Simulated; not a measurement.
# MnGe: the cost of one run

Computed with an electronic-structure code (DFT r²SCAN, scalar-relativistic, plane waves, PAW, unless a step's input says otherwise).

### Step 1. The system as given

The structure is cubic, space group P2_13 (No. 198). The conventional cell has a = 4.725 Å, b = 4.725 Å, c = 4.725 Å, α = 90.00°, β = 90.00°, γ = 90.00°. Around Mn (site symmetry 3) lie 7 Ge at 2.41 to 2.65 Å. Ge (site symmetry 3) has 7 Mn at 2.41 to 2.65 Å as nearest neighbours.

As a file:

```xyz
8
Lattice="4.7250 0.0000 0.0000 0.0000 4.7250 0.0000 0.0000 0.0000 4.7250" Properties=species:S:1:pos:R:3 pbc="T T T"
Mn    3.0104    0.6479    1.7146
Mn    0.6479    1.7146    3.0104
Mn    1.7146    3.0104    0.6479
Mn    4.0771    4.0771    4.0771
Ge    1.6177    3.9802    3.1073
Ge    3.9802    3.1073    1.6177
Ge    3.1073    1.6177    3.9802
Ge    0.7448    0.7448    0.7448
```

The moments start at Mn 3.50 μB.

### Step 2. First run, at the start cell

Input file input.yaml:

```yaml
crystal:
  lattice:
    - [4.72500306, 0.0, 0.0]
    - [0.0, 4.72500306, 0.0]
    - [0.0, 0.0, 4.72500306]
  atoms:
    - { symbol: Mn, position: [0.63711182, 0.13711182, 0.36288818], spin: 3.5 }
    - { symbol: Mn, position: [0.13711182, 0.36288818, 0.63711182], spin: 3.5 }
    - { symbol: Mn, position: [0.36288818, 0.63711182, 0.13711182], spin: 3.5 }
    - { symbol: Mn, position: [0.86288818, 0.86288818, 0.86288818], spin: 3.5 }
    - { symbol: Ge, position: [0.34236337, 0.84236337, 0.65763663] }
    - { symbol: Ge, position: [0.84236337, 0.65763663, 0.34236337] }
    - { symbol: Ge, position: [0.65763663, 0.34236337, 0.84236337] }
    - { symbol: Ge, position: [0.15763663, 0.15763663, 0.15763663] }
basis:
  ecutwfc: 420
  ecutrho_ratio: 4
kpoints:
  mp_grid: { grid: [4, 4, 4] }
hamiltonian:
  xc: pbe
scf:
  occupations: { method: gaussian, width: 0.05 }
output:
  forces: true
  stress: true
  eigenvalues: true
  populations: true
magnetization:
  spin_polarized: true
relax:
  f_tol: 0.03
  max_steps: 60
  cell: { stress_tol: 0.3 }
```

Launch:

```
$ dft run input.yaml --threads 4 --pin off --max-ram 10240MiB --backend cpu --events-out ev --progress --plain --runs-dir out
```

Q: Estimate wall time and peak memory on 4 threads of Arm Neoverse V1, shared host.

About 28 s, with a peak of 0.57 GiB.
